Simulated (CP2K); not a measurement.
**C4H12Ge (SMILES CC(C)C[GeH3]) at 3 levels**

We compute a comparison of 3 runs (BLYP-D3(BJ)/DZVP-MOLOPT-SR-GTH, PBE/DZVP-MOLOPT-SR-GTH, revPBE-D3(BJ)/TZV2P-MOLOPT-PBE-GTH) of C4H12Ge. 

Program for the calculation: CP2K 2026.2.

## (1) The molecule

C4H12Ge has 17 atoms, charge 0, and is taken as a singlet. As SMILES, `CC(C)C[GeH3]`. The coordinates come from a PBE0-D4/def2-TZVP relaxation. This is one conformer, not always the lowest.

Bond lengths: C1–C2 1.522 Å, C2–C3 1.523 Å, C2–C4 1.528 Å, C4–Ge5 1.962 Å, C1–H6 1.093 Å, C1–H7 1.093 Å, C1–H8 1.095 Å, C2–H9 1.098 Å, C3–H10 1.095 Å, C3–H11 1.093 Å, C3–H12 1.093 Å, C4–H13 1.094 Å, C4–H14 1.096 Å, Ge5–H15 1.540 Å, Ge5–H16 1.540 Å, Ge5–H17 1.542 Å. Some angles: C1–C2–C3 110.6°, C1–C2–C4 112.0°, C3–C2–C4 110.5°, C2–C4–Ge5 115.3°, C1–C2–H9 107.9°, C3–C2–H9 107.8°, C4–C2–H9 108.0°, C2–C1–H6 112.1°, C2–C1–H7 111.0°, C2–C1–H8 110.6°.

## (2) A single-point energy at BLYP-D3(BJ)/DZVP-MOLOPT-SR-GTH (core potential) (run 1)

Contents of job.inp:

```
&GLOBAL
  PROJECT job
  RUN_TYPE ENERGY
  PRINT_LEVEL MEDIUM
&END GLOBAL

&FORCE_EVAL
  METHOD QS
  &DFT
    BASIS_SET_FILE_NAME BASIS_MOLOPT
    POTENTIAL_FILE_NAME GTH_POTENTIALS
    CHARGE 0
    MULTIPLICITY 1
    &QS
      METHOD GPW
      EPS_DEFAULT 1.0E-10
    &END QS
    &MGRID
      CUTOFF 400
      REL_CUTOFF 50
      NGRIDS 4
    &END MGRID
    &POISSON
      PERIODIC NONE
      POISSON_SOLVER MULTIPOLE
    &END POISSON
    &SCF
      SCF_GUESS ATOMIC
      EPS_SCF 1.0E-06
      MAX_SCF 30
      &OT ON
        MINIMIZER DIIS
        PRECONDITIONER FULL_SINGLE_INVERSE
      &END OT
      &OUTER_SCF
        EPS_SCF 1.0E-06
        MAX_SCF 5
      &END OUTER_SCF
    &END SCF
    &XC
      &XC_FUNCTIONAL BLYP
      &END XC_FUNCTIONAL
      &VDW_POTENTIAL
        POTENTIAL_TYPE PAIR_POTENTIAL
        &PAIR_POTENTIAL
          TYPE DFTD3(BJ)
          PARAMETER_FILE_NAME dftd3.dat
          REFERENCE_FUNCTIONAL BLYP
          R_CUTOFF 15
        &END PAIR_POTENTIAL
      &END VDW_POTENTIAL
    &END XC
    &PRINT
      &MOMENTS
        PERIODIC F
        REFERENCE COM
        MAX_MOMENT 1
      &END MOMENTS
      &MO_CUBES
        NLUMO 1
        NHOMO -1
        WRITE_CUBE F
      &END MO_CUBES
      &HIRSHFELD OFF
      &END HIRSHFELD
    &END PRINT
  &END DFT
  &SUBSYS
    &CELL
      ABC [angstrom] 10.9 12 12.6
      PERIODIC NONE
    &END CELL
    &COORD
      C     -1.065300     0.017030     1.152400
      C      0.340480    -0.122320     0.586260
      C      1.025400    -1.359130     1.152850
      C      0.339950    -0.164700    -0.940670
      Ge    -0.357840     1.442150    -1.825170
      H     -1.552680     0.937300     0.820530
      H     -1.049160     0.026690     2.244940
      H     -1.693240    -0.822160     0.835830
      H      0.919680     0.755880     0.900570
      H      0.479460    -2.264940     0.870230
      H      2.047150    -1.455690     0.777150
      H      1.069230    -1.323890     2.244770
      H      1.359330    -0.310640    -1.311300
      H     -0.243350    -1.023440    -1.291830
      H      0.040890     1.437230    -3.312590
      H     -1.892890     1.528870    -1.742710
      H      0.232900     2.701760    -1.161270
    &END COORD
    &TOPOLOGY
      &CENTER_COORDINATES
      &END CENTER_COORDINATES
    &END TOPOLOGY
    &KIND C
      BASIS_SET DZVP-MOLOPT-SR-GTH-q4
      POTENTIAL GTH-BLYP-q4
    &END KIND
    &KIND Ge
      BASIS_SET DZVP-MOLOPT-SR-GTH-q4
      POTENTIAL GTH-BLYP-q4
    &END KIND
    &KIND H
      BASIS_SET DZVP-MOLOPT-SR-GTH-q1
      POTENTIAL GTH-BLYP-q1
    &END KIND
  &END SUBSYS
&END FORCE_EVAL
```

Command:

```
OMP_NUM_THREADS=1 cp2k.psmp job.inp > job.out
```

The log of the run:

```text
CP2K| version string:                                       CP2K version 2026.2
[...]
 GLOBAL| Method name                                                        CP2K
[...]
 GLOBAL| Run type                                                         ENERGY
[...]
 DFT| Spin restricted Kohn-Sham (RKS) calculation                            RKS
 DFT| Multiplicity                                                             1
[...]
 DFT| Charge                                                                   0
[...]
 FUNCTIONAL| BECKE88:
 FUNCTIONAL| LYP:
[...]
 QS| Method:                                                                 GPW
[...]
 QS| Density cutoff [a.u.]:                                                200.0
[...]
 QS| Relative density cutoff [a.u.]:                                        25.0
[...]
                             - Atoms:                                         17
[...]
                             - Spherical basis functions:                    125
[...]
 Number of electrons:                                                         32
[...]
     1 OT DIIS     0.80E-01    1.5     0.12136817       -29.8380451208 -2.98E+01
[...]
    29 OT DIIS     0.80E-01    1.7     0.00000077       -33.6708554457 -3.46E-10
  *** SCF run converged in    29 steps ***
[...]
  Overlap energy of the core charge distribution:               0.00000426690207
  Self energy of the core charge distribution:                -78.68800793808961
  Core Hamiltonian energy:                                     25.04438375463302
  Hartree energy:                                              32.38028397669888
  Exchange-correlation energy:                                -12.37819293921696
  Dispersion energy:                                           -0.02932656661112
  Total energy:                                               -33.67085544568372
[...]
  Dipole moment [Debye]
    X=  0.2153822E+00 Y= -0.3513531E+00 Z=  0.2950737E+00  Total=      0.5068599
[...]
 HOMO - LUMO gap [eV] :    8.103223
 ENERGY| Total FORCE_EVAL ( QS ) energy [hartree]            -33.670855445683721
[...]
```

Wall time 50 s (1 thread of Arm Neoverse V2, shared host); peak memory 1.3 GiB.

## (3) A single-point energy at PBE/DZVP-MOLOPT-SR-GTH (core potential) (run 2)

Contents of calc.inp:

```
&FORCE_EVAL
  METHOD Quickstep
  &DFT
    BASIS_SET_FILE_NAME BASIS_MOLOPT
    POTENTIAL_FILE_NAME GTH_POTENTIALS
    ! Quickstep
    &QS
      METHOD GPW
      EPS_DEFAULT 1.0E-10
    &END QS
    &MGRID
      CUTOFF 400
      REL_CUTOFF 50
      NGRIDS 4
    &END MGRID
    ! isolated system
    &POISSON
      PERIODIC NONE
      POISSON_SOLVER MULTIPOLE
    &END POISSON
    &SCF
      SCF_GUESS ATOMIC
      EPS_SCF 1.0E-06
      MAX_SCF 150
      ADDED_MOS 5
      &DIAGONALIZATION
        ALGORITHM STANDARD
      &END DIAGONALIZATION
      &MIXING
        METHOD BROYDEN_MIXING
        ALPHA 0.2
        NBUFFER 8
      &END MIXING
    &END SCF
    &XC
      &XC_FUNCTIONAL PBE
      &END XC_FUNCTIONAL
    &END XC
    &PRINT
      &MOMENTS
        PERIODIC F
        REFERENCE COM
        MAX_MOMENT 1
      &END MOMENTS
      &MO ON
        ENERGIES T
        OCCUPATION_NUMBERS T
        NDIGITS 6
        &EACH
          QS_SCF 0
        &END EACH
        ADD_LAST NUMERIC
      &END MO
      &HIRSHFELD OFF
      &END HIRSHFELD
    &END PRINT
  &END DFT
  ! structure
  &SUBSYS
    &CELL
      ABC 10.9 12 12.6
      PERIODIC NONE
    &END CELL
    &COORD
      C     -1.065300     0.017030     1.152400
      C      0.340480    -0.122320     0.586260
      C      1.025400    -1.359130     1.152850
      C      0.339950    -0.164700    -0.940670
      Ge    -0.357840     1.442150    -1.825170
      H     -1.552680     0.937300     0.820530
      H     -1.049160     0.026690     2.244940
      H     -1.693240    -0.822160     0.835830
      H      0.919680     0.755880     0.900570
      H      0.479460    -2.264940     0.870230
      H      2.047150    -1.455690     0.777150
      H      1.069230    -1.323890     2.244770
      H      1.359330    -0.310640    -1.311300
      H     -0.243350    -1.023440    -1.291830
      H      0.040890     1.437230    -3.312590
      H     -1.892890     1.528870    -1.742710
      H      0.232900     2.701760    -1.161270
    &END COORD
    &TOPOLOGY
      &CENTER_COORDINATES
      &END CENTER_COORDINATES
    &END TOPOLOGY
    &KIND C
      BASIS_SET DZVP-MOLOPT-SR-GTH-q4
      POTENTIAL GTH-PBE-q4
    &END KIND
    &KIND Ge
      BASIS_SET DZVP-MOLOPT-SR-GTH-q4
      POTENTIAL GTH-PBE-q4
    &END KIND
    &KIND H
      BASIS_SET DZVP-MOLOPT-SR-GTH-q1
      POTENTIAL GTH-PBE-q1
    &END KIND
  &END SUBSYS
&END FORCE_EVAL
&GLOBAL
  PROJECT_NAME calc
  RUN_TYPE ENERGY
  PRINT_LEVEL MEDIUM
&END GLOBAL
```

Command:

```
OMP_NUM_THREADS=1 cp2k.psmp calc.inp > calc.out
```

The log of the run:

```text
CP2K| version string:                                       CP2K version 2026.2
[...]
 GLOBAL| Method name                                                        CP2K
[...]
 GLOBAL| Run type                                                         ENERGY
[...]
 DFT| Spin restricted Kohn-Sham (RKS) calculation                            RKS
 DFT| Multiplicity                                                             1
[...]
 DFT| Charge                                                                   0
[...]
 FUNCTIONAL| PBE:
 QS| Method:                                                                 GPW
[...]
 QS| Density cutoff [a.u.]:                                                200.0
[...]
 QS| Relative density cutoff [a.u.]:                                        25.0
[...]
                             - Atoms:                                         17
[...]
                             - Spherical basis functions:                    125
[...]
 Number of electrons:                                                         32
[...]
     1 NoMix/Diag. 0.20E+00    1.8     0.96482209       -31.9816550689 -3.20E+01
[...]
    21 Broy./Diag. 0.20E+00    2.5     0.00000045       -33.7631600869  2.10E-06
  *** SCF run converged in    21 steps ***
[...]
  Overlap energy of the core charge distribution:               0.00000433127021
  Self energy of the core charge distribution:                -78.62408341420104
  Core Hamiltonian energy:                                     24.85643303900203
  Hartree energy:                                              32.49359961667788
  Exchange-correlation energy:                                -12.48911365969643
  Total energy:                                               -33.76316008694735
[...]
  Dipole moment [Debye]
    X=  0.2195688E+00 Y= -0.3742950E+00 Z=  0.3085274E+00  Total=      0.5324438
 ENERGY| Total FORCE_EVAL ( QS ) energy [hartree]            -33.763160086947352
[...]
```

Run time: 53 s. Hardware: 1 thread of Arm Neoverse V2, shared host; peak memory 2.2 GiB.

## (4) The energy at revPBE-D3(BJ)/TZV2P-MOLOPT-PBE-GTH (core potential) (run 3)

Contents of mol.inp:

```
&GLOBAL
  PROJECT mol
  RUN_TYPE ENERGY
  PRINT_LEVEL MEDIUM
&END GLOBAL

&FORCE_EVAL
  METHOD Quickstep
  &DFT
    BASIS_SET_FILE_NAME BASIS_MOLOPT_UZH
    POTENTIAL_FILE_NAME POTENTIAL_UZH
    CHARGE 0
    MULTIPLICITY 1
    ! Quickstep
    &QS
      METHOD GPW
      EPS_DEFAULT 1.0E-10
    &END QS
    &MGRID
      CUTOFF 400
      REL_CUTOFF 50
      NGRIDS 4
    &END MGRID
    &POISSON
      PERIODIC NONE
      POISSON_SOLVER MULTIPOLE
    &END POISSON
    ! SCF settings
    &SCF
      SCF_GUESS ATOMIC
      EPS_SCF 1.0E-06
      MAX_SCF 80
      ADDED_MOS 10
      &DIAGONALIZATION
        ALGORITHM STANDARD
      &END DIAGONALIZATION
      &MIXING
        METHOD BROYDEN_MIXING
        ALPHA 0.2
        NBUFFER 8
      &END MIXING
    &END SCF
    &XC
      &XC_FUNCTIONAL
        &PBE
          PARAMETRIZATION REVPBE
        &END PBE
      &END XC_FUNCTIONAL
      &VDW_POTENTIAL
        POTENTIAL_TYPE PAIR_POTENTIAL
        &PAIR_POTENTIAL
          TYPE DFTD3(BJ)
          PARAMETER_FILE_NAME dftd3.dat
          REFERENCE_FUNCTIONAL revPBE
          R_CUTOFF 15
        &END PAIR_POTENTIAL
      &END VDW_POTENTIAL
    &END XC
    &PRINT
      &MOMENTS
        PERIODIC F
        REFERENCE COM
        MAX_MOMENT 1
      &END MOMENTS
      &MO ON
        ENERGIES T
        OCCUPATION_NUMBERS T
        NDIGITS 6
        &EACH
          QS_SCF 0
        &END EACH
        ADD_LAST NUMERIC
      &END MO
      &HIRSHFELD OFF
      &END HIRSHFELD
    &END PRINT
  &END DFT
  &SUBSYS
    ! box in angstrom
    &CELL
      ABC [angstrom] 10.9 12 12.6
      PERIODIC NONE
    &END CELL
    &COORD
      C      4.307570     5.798620     7.986225
      C      5.713350     5.659270     7.420085
      C      6.398270     4.422460     7.986675
      C      5.712820     5.616890     5.893155
      Ge     5.015030     7.223740     5.008655
      H      3.820190     6.718890     7.654355
      H      4.323710     5.808280     9.078765
      H      3.679630     4.959430     7.669655
      H      6.292550     6.537470     7.734395
      H      5.852330     3.516650     7.704055
      H      7.420020     4.325900     7.610975
      H      6.442100     4.457700     9.078595
      H      6.732200     5.470950     5.522525
      H      5.129520     4.758150     5.541995
      H      5.413760     7.218820     3.521235
      H      3.479980     7.310460     5.091115
      H      5.605770     8.483350     5.672555
    &END COORD
    &KIND C
      BASIS_SET TZV2P-MOLOPT-PBE-GTH-q4
      POTENTIAL GTH-PBE-q4
    &END KIND
    &KIND Ge
      BASIS_SET TZV2P-MOLOPT-PBE-GTH-q4
      POTENTIAL GTH-PBE-q4
    &END KIND
    &KIND H
      BASIS_SET TZV2P-MOLOPT-PBE-GTH-q1
      POTENTIAL GTH-PBE-q1
    &END KIND
  &END SUBSYS
&END FORCE_EVAL
```

Command:

```
OMP_NUM_THREADS=1 cp2k.psmp -i mol.inp -o mol.out
```

The log of the run:

```text
CP2K| version string:                                       CP2K version 2026.2
[...]
 GLOBAL| Method name                                                        CP2K
[...]
 GLOBAL| Run type                                                         ENERGY
[...]
 DFT| Spin restricted Kohn-Sham (RKS) calculation                            RKS
 DFT| Multiplicity                                                             1
[...]
 DFT| Charge                                                                   0
[...]
 FUNCTIONAL| PBE:
[...]
 QS| Method:                                                                 GPW
[...]
 QS| Density cutoff [a.u.]:                                                200.0
[...]
 QS| Relative density cutoff [a.u.]:                                        25.0
[...]
                             - Atoms:                                         17
[...]
                             - Spherical basis functions:                    313
[...]
 Number of electrons:                                                         32
[...]
     1 NoMix/Diag. 0.20E+00    1.8     1.07194447       -33.0392856410 -3.30E+01
[...]
    29 Broy./Diag. 0.20E+00    2.6     0.00000082       -33.8832581711 -2.53E-06
  *** SCF run converged in    29 steps ***
[...]
  Overlap energy of the core charge distribution:               0.00000445244921
  Self energy of the core charge distribution:                -78.55401327712144
  Core Hamiltonian energy:                                     24.81139344400939
  Hartree energy:                                              32.45399109012564
  Exchange-correlation energy:                                -12.55961959943491
  Dispersion energy:                                           -0.03501428108870
  Total energy:                                               -33.88325817106080
[...]
  Dipole moment [Debye]
    X=  0.3465626E+00 Y= -0.6942306E+00 Z=  0.5468047E+00  Total=      0.9492403
 ENERGY| Total FORCE_EVAL ( QS ) energy [hartree]            -33.883258171060795
[...]
```

It took 74 s on 1 thread of Arm Neoverse V2, shared host; peak memory 2.3 GiB.

## (5) All runs side by side

```
run                                                level  core potential  iteration cap  energy (Eh)  dipole moment (D)  HOMO energy (eV)  LUMO energy (eV)  wall time
  1      BLYP-D3(BJ)/DZVP-MOLOPT-SR-GTH (core potential)        GTH-BLYP             30   -33.670855               0.51             -6.61              1.49       50 s
  2              PBE/DZVP-MOLOPT-SR-GTH (core potential)         GTH-PBE            150   -33.763160               0.53             -6.76              1.31       53 s
  3  revPBE-D3(BJ)/TZV2P-MOLOPT-PBE-GTH (core potential)         GTH-PBE             80   -33.883258               0.95             -6.92              0.38       74 s
```

## (6) Summary of results

| quantity | value |
| --- | --- |
| run 3: total energy | -33.88326 Eh |
| run 3: dipole moment | 0.95 D |
| run 3: HOMO energy | -6.92 eV |
| run 3: LUMO energy | 0.38 eV |
| run 3: HOMO–LUMO gap | 7.30 eV |
| run 3: dispersion energy | -91.93 kJ/mol |

In words: The dipole moment (its size) runs from 0.51 D (BLYP-D3(BJ)/DZVP-MOLOPT-SR-GTH) to 0.95 D (revPBE-D3(BJ)/TZV2P-MOLOPT-PBE-GTH). The two ends differ in method and basis. The HOMO–LUMO gap runs from 7.30 eV (revPBE-D3(BJ)/TZV2P-MOLOPT-PBE-GTH) to 8.10 eV (BLYP-D3(BJ)/DZVP-MOLOPT-SR-GTH). Totals of different functionals can't be ranked against each other. All runs together took 3 min, the longest 74 s.
